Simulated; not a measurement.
# Zr3Ag: the cost of one run

Program: an electronic-structure code. Level of theory: DFT PBEsol, scalar-relativistic, plane waves, PAW. These are calculated values, not measurements.

## Step 1: Starting point

The structure is tetragonal, space group P4/mmm (No. 123). Conventional cell: a = 4.566 Å, b = 4.566 Å, c = 3.986 Å, α = 90.00°, β = 90.00°, γ = 90.00°. Zr (site symmetry 4/mmm) has 8 Zr at 3.03 Å and 4 Ag at 3.23 Å as nearest neighbours. Around Zr (site symmetry mmm) lie 8 Zr at 3.03 to 3.23 Å and 4 Ag at 3.03 Å. Ag (site symmetry 4/mmm) is surrounded by 12 Zr at 3.03 to 3.23 Å.

Coordinates:

```cif
data_structure
_symmetry_space_group_name_H-M 'P4/mmm'
_symmetry_Int_Tables_number 123
_cell_length_a 4.5660
_cell_length_b 4.5660
_cell_length_c 3.9860
_cell_angle_alpha 90.000
_cell_angle_beta 90.000
_cell_angle_gamma 90.000
_cell_volume 83.10
loop_
_atom_site_label
_atom_site_type_symbol
_atom_site_symmetry_multiplicity
_atom_site_Wyckoff_symbol
_atom_site_fract_x
_atom_site_fract_y
_atom_site_fract_z
_atom_site_occupancy
Zr1 Zr 1 c 0.50000 0.50000 0.00000 1
Zr2 Zr 2 e 0.00000 0.50000 0.50000 1
Ag1 Ag 1 a 0.00000 0.00000 0.00000 1
```

The structure comes from the Crystallography Open Database.

## Step 2: A change within the space group

What differs from the listed cell: strain xx, yy, zz, yz, xz, xy = +6.7, +6.7, +0.7, +0.0, +0.0, +0.0 %.

File input.yaml:

```yaml
crystal:
  lattice:
    - [4.87027824, 0.0, 0.0]
    - [0.0, 4.87027824, 0.0]
    - [0.0, 0.0, 4.01246704]
  atoms:
    - { symbol: Zr, position: [0.5, 0.5, 0.0] }
    - { symbol: Zr, position: [0.0, 0.5, 0.5] }
    - { symbol: Zr, position: [0.5, 0.0, 0.5] }
    - { symbol: Ag, position: [0.0, 0.0, 0.0] }
basis:
  ecutwfc: 420
kpoints:
  mp_grid: { grid: [10, 10, 10] }
hamiltonian:
  xc: pbesol
scf:
  occupations: { method: gaussian, width: 0.1 }
output:
  forces: true
  stress: true
  eigenvalues: true
```

On the command line:

```bash
dft run input.yaml --threads 1 --pin off --max-ram 1331MiB --backend cpu --events-out ev --progress --plain --runs-dir out
```

Q: Estimate wall time and peak memory on 1 thread of an Arm CPU, shared host.

About 21 s, with a peak of 0.54 GiB.
